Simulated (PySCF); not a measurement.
**One shape, several levels: C4H7B (SMILES BCC1C=C1)**

Aim: a comparison of 6 runs (HF/STO-3G, HF/def2-SVP, B3LYP/6-31G*, BLYP/6-311G**, MP2/6-311G**) of C4H7B. Input form: a Python script.

The results are computed with PySCF 2.14.0.

**1. The molecule**

C4H7B has 12 atoms, charge 0, and is taken as a singlet. SMILES: `BCC1C=C1`. The shape is that of a GFN2-xTB optimisation. This is one conformer, not always the lowest.

Bond lengths: B1–C2 1.569 Å, C2–C3 1.520 Å, C3–C4 1.499 Å, C3–C5 1.501 Å, C4–C5 1.300 Å, B1–H6 1.169 Å, B1–H7 1.169 Å, C2–H8 1.094 Å, C2–H9 1.099 Å, C3–H10 1.088 Å, C4–H11 1.062 Å, C5–H12 1.062 Å. Some angles: B1–C2–C3 116.7°, C2–C3–C4 120.5°, C2–C3–C5 120.9°, C4–C3–C5 51.4°, C3–C4–C5 64.4°, C3–C5–C4 64.2°, B1–C2–H8 111.8°, B1–C2–H9 105.7°, C3–C2–H8 108.9°, C3–C2–H9 108.3°.

**2. Energy and gradient at HF/STO-3G (run 1)**

Input file run.py:

```python
# BCC1C=C1
from pyscf import gto

system = gto.M(
    atom='''
B     -2.036558    -1.589732     2.769564
C      0.046487    -1.521910     0.661347
C      0.958809     1.073591    -0.167260
C     -0.169414     2.337005    -2.438257
C      2.109766     1.465634    -2.729747
H     -2.470156     0.196532     3.995486
H     -3.124624    -3.473638     3.158073
H     -0.516727    -2.600320    -1.010644
H      1.666606    -2.563319     1.438554
H      1.601241     2.247508     1.394845
H     -1.786358     3.264521    -3.182771
H      3.720946     1.164128    -3.889189
''',
    basis='sto-3g',
    unit='bohr',
    verbose=4,
    max_memory=1860,
)

hf = system.RHF()
hf.conv_tol = 1e-10
hf.kernel()
if not hf.converged:
    hf = hf.newton().run(hf.mo_coeff, hf.mo_occ)

e_final = hf.e_tot
print('Final energy', e_final)
grad = hf.nuc_grad_method().kernel()
hf.analyze()
```

The run is started by

```bash
$ OMP_NUM_THREADS=1 python run.py
```

The log of the run:

```text
PySCF version 2.14.0

[... 81 lines left out ...]
Nuclear Repulsion Energy =             145.242182797478051
[... 3 lines left out ...]
DFT Exchange-Correlation Energy =      -27.225927369641738
[... 5 lines left out ...]
MO #4   energy= -11.0028271651075  occ= 2
[... 3 lines left out ...]
MO #8   energy= -0.738694036071977 occ= 2
[... 3 lines left out ...]
MO #12  energy= -0.544883278633103 occ= 2
[... 3 lines left out ...]
MO #16  energy= -0.414990302247668 occ= 2
[... 3 lines left out ...]
MO #20  energy= 0.324449162437578  occ= 0
[... 3 lines left out ...]
MO #24  energy= 0.66472111382062   occ= 0
[... 3 lines left out ...]
MO #28  energy= 0.768579766951796  occ= 0
[... 3 lines left out ...]
MO #32  energy= 1.19540579447921   occ= 0
[... 8 lines left out ...]
pop of  1 C 2s            1.02373
pop of  1 C 2px           1.06108
pop of  1 C 2py           0.99656
pop of  1 C 2pz           1.05529
pop of  2 C 1s            1.99981
pop of  2 C 2s            1.00997
pop of  2 C 2px           1.10395
pop of  2 C 2py           0.99552
pop of  2 C 2pz           0.89320
pop of  3 C 1s            1.99985
pop of  3 C 2s            1.02428
pop of  3 C 2px           1.02162
pop of  3 C 2py           0.97373
pop of  3 C 2pz           1.03854
pop of  4 C 1s            1.99985
pop of  4 C 2s            1.02503
pop of  4 C 2px           1.02096
pop of  4 C 2py           0.99801
pop of  4 C 2pz           1.01287
pop of  5 H 1s            1.05810
pop of  6 H 1s            1.05953
pop of  7 H 1s            0.96748
pop of  8 H 1s            0.96012
pop of  9 H 1s            0.99025
pop of  10 H 1s           0.94250
pop of  11 H 1s           0.94197
 ** Mulliken atomic charges  **
charge of    0B =      0.17356
charge of    1C =     -0.13643
charge of    2C =     -0.00245
charge of    3C =     -0.05802
charge of    4C =     -0.05673
charge of    5H =     -0.05810
charge of    6H =     -0.05953
charge of    7H =      0.03252
charge of    8H =      0.03988
charge of    9H =      0.00975
charge of   10H =      0.05750
charge of   11H =      0.05803
Dipole moment(X, Y, Z, Debye):  0.22975,  0.01758, -0.55459
```

It took 2.1 s on 1 thread of Intel Xeon at 2.70GHz, shared host; peak memory 0.12 GiB.

**3. Energy and forces at HF/def2-SVP (run 2)**

Input file calc.py:

```python
import pyscf.grad
from pyscf import gto, scf

molecule = gto.M(
    atom='''
B   -1.077700  -0.841250   1.465590
C    0.024600  -0.805360   0.349970
C    0.507380   0.568120  -0.088510
C   -0.089650   1.236690  -1.290270
C    1.116440   0.775580  -1.444520
H   -1.307150   0.104000   2.114320
H   -1.653480  -1.838170   1.671180
H   -0.273440  -1.376030  -0.534810
H    0.881930  -1.356450   0.761250
H    0.847340   1.189330   0.738120
H   -0.945300   1.727510  -1.684250
H    1.969040   0.616030  -2.058070
''',
    basis='def2-svp',
    verbose=4,
    charge=0,
    max_memory=1860,
)

hf = scf.RHF(molecule)
hf.conv_tol = 1e-10
hf.kernel()
if not hf.converged:
    hf = hf.newton().run(hf.mo_coeff, hf.mo_occ)

etot = hf.e_tot
print(f'total energy: {etot:.8f} hartree')
grad = hf.Gradients().kernel()
hf.analyze()
```

The run is started by

```bash
$ OMP_NUM_THREADS=1 python calc.py
```

The log of the run:

```text
PySCF version 2.14.0

[... 82 lines left out ...]
Total Energy =                        -179.974975703857780
[... 11 lines left out ...]
MO #5   energy= -7.59711902995693  occ= 2
[... 9 lines left out ...]
MO #15  energy= -0.468362953680458 occ= 2
[... 9 lines left out ...]
MO #25  energy= 0.257342760945477  occ= 0
[... 9 lines left out ...]
MO #35  energy= 0.49123750060222   occ= 0
[... 9 lines left out ...]
MO #45  energy= 0.865286682252836  occ= 0
[... 9 lines left out ...]
MO #55  energy= 1.02400624537312   occ= 0
[... 9 lines left out ...]
MO #65  energy= 1.64595829058865   occ= 0
[... 9 lines left out ...]
MO #75  energy= 2.06268915887415   occ= 0
[... 9 lines left out ...]
MO #85  energy= 2.34309638187997   occ= 0
[... 9 lines left out ...]
MO #95  energy= 2.87168446924162   occ= 0
[... 9 lines left out ...]
MO #105 energy= 3.97628952101562   occ= 0
[... 81 lines left out ...]
pop of  6 H 2pz           0.00013
pop of  7 H 1s            0.90757
pop of  7 H 2s            0.00763
pop of  7 H 2px           0.00017
pop of  7 H 2py           0.00054
pop of  7 H 2pz           0.00107
pop of  8 H 1s            0.89765
pop of  8 H 2s            0.00689
pop of  8 H 2px           0.00112
pop of  8 H 2py           0.00046
pop of  8 H 2pz           0.00020
pop of  9 H 1s            0.93566
pop of  9 H 2s            0.00872
pop of  9 H 2px           0.00027
pop of  9 H 2py           0.00081
pop of  9 H 2pz           0.00114
pop of  10 H 1s           0.86739
pop of  10 H 2s           0.01147
pop of  10 H 2px          0.00146
pop of  10 H 2py          0.00057
pop of  10 H 2pz          0.00034
pop of  11 H 1s           0.86670
pop of  11 H 2s           0.01153
pop of  11 H 2px          0.00145
pop of  11 H 2py          0.00014
pop of  11 H 2pz          0.00077
 ** Mulliken atomic charges  **
charge of    0B =      0.14303
charge of    1C =     -0.27174
charge of    2C =     -0.03220
charge of    3C =     -0.12412
charge of    4C =     -0.12079
charge of    5H =     -0.03119
charge of    6H =     -0.03128
charge of    7H =      0.08302
charge of    8H =      0.09367
charge of    9H =      0.05341
charge of   10H =      0.11878
charge of   11H =      0.11940
Dipole moment(X, Y, Z, Debye):  0.31377,  0.03182, -0.64616
```

It took 18 s on 1 thread of Intel Xeon at 2.70GHz, shared host; peak memory 0.23 GiB.

Runs 3 to 5 aren't shown in full; the table further down has their settings and results.

**4. Energy and gradient at MP2/6-311G(d,p) (run 6)**

Input file job.py:

```python
from pyscf import gto, mp

mol = gto.M(
    atom='''
B     -2.036558    -1.589732     2.769564
C      0.046487    -1.521910     0.661347
C      0.958809     1.073591    -0.167260
C     -0.169414     2.337005    -2.438257
C      2.109766     1.465634    -2.729747
H     -2.470156     0.196532     3.995486
H     -3.124624    -3.473638     3.158073
H     -0.516727    -2.600320    -1.010644
H      1.666606    -2.563319     1.438554
H      1.601241     2.247508     1.394845
H     -1.786358     3.264521    -3.182771
H      3.720946     1.164128    -3.889189
''',
    verbose=3,
    max_memory=1860,
    basis='6-311g**',
    unit='bohr',
    charge=0,
)

mf = mol.RHF()
mf.conv_tol = 1e-10
mf.kernel()
if not mf.converged:
    mf = mf.newton().run(mf.mo_coeff, mf.mo_occ)

pt = mp.MP2(mf, frozen=5).run()
etot = pt.e_tot
print('E(%s) = %.9f' % ('MP2', etot))
grad = pt.nuc_grad_method().kernel()
mf.analyze()
```

The run is started by

```bash
$ OMP_NUM_THREADS=1 python job.py
```

The log of the run:

```text
converged SCF energy = -180.146955620118
[... 22 lines left out ...]
MO #11  energy= -0.673297522044384 occ= 2
[... 10 lines left out ...]
MO #22  energy= 0.185347163758854  occ= 0
[... 10 lines left out ...]
MO #33  energy= 0.429106459198931  occ= 0
[... 10 lines left out ...]
MO #44  energy= 0.737870349299552  occ= 0
[... 10 lines left out ...]
MO #55  energy= 0.934677191389873  occ= 0
[... 10 lines left out ...]
MO #66  energy= 1.45589005411619   occ= 0
[... 10 lines left out ...]
MO #77  energy= 1.89277098417217   occ= 0
[... 10 lines left out ...]
MO #88  energy= 2.15464980402667   occ= 0
[... 10 lines left out ...]
MO #99  energy= 2.6726312559868    occ= 0
[... 10 lines left out ...]
MO #110 energy= 3.00813430877434   occ= 0
[... 10 lines left out ...]
MO #121 energy= 3.91423239675665   occ= 0
[... 10 lines left out ...]
MO #132 energy= 25.7079142310724   occ= 0
[... 13 lines left out ...]
Dipole moment(X, Y, Z, Debye):  0.31576,  0.07485, -0.63242
```

Wall time 70 s (1 thread of Intel Xeon at 2.70GHz, shared host); peak memory 1.6 GiB.

**5. The series**

```csv
run,level,integration grid,Cartesian functions,energy (Eh),dipole moment (D) of the reference,HOMO energy (eV),LUMO energy (eV),wall time
1,HF/STO-3G,–,no,-177.922419,0.60,-8.04,7.01,2.1 s
2,HF/def2-SVP,–,no,-179.974976,0.72,-9.62,2.58,18 s
3,B3LYP/6-31G* (spherical functions),5,no,-181.359244,0.88,-6.66,-1.01,39 s
4,B3LYP/6-31G* (Cartesian functions),5,yes,-181.362636,0.88,-6.66,-1.01,44 s
5,BLYP/6-311G**,5,no,-181.304214,0.92,-5.85,-2.06,67 s
6,MP2/6-311G**,–,no,-180.802643,0.71,-9.55,2.60,70 s
```

**6. Outcome**

| quantity | value |
| --- | --- |
| run 6: total energy | -180.80264 Eh |
| run 6: dipole moment (Hartree–Fock density) | 0.71 D |
| run 6: HOMO energy (Hartree–Fock orbitals) | -9.55 eV |
| run 6: LUMO energy (Hartree–Fock orbitals) | 2.60 eV |
| run 6: HOMO–LUMO gap (Hartree–Fock orbitals) | 12.15 eV |
| run 6: correlation energy (5 core orbitals frozen) | -655.7 mEh |
| run 6: largest force on an atom | 0.802 eV/Å |

**Reading.** Over runs 1, 2, 3, 4, 5 the dipole moment (its size) runs from 0.60 D (HF/STO-3G) to 0.92 D (BLYP/6-311G**). The two ends differ in method and basis. Over runs 1, 2, 3, 4, 5 the HOMO–LUMO gap runs from 3.79 eV (BLYP/6-311G**) to 15.05 eV (HF/STO-3G). Totals of different functionals can't be ranked against each other. In run 1 the basis is minimal, so the values are rough. All runs together took 4 min, the longest 70 s.
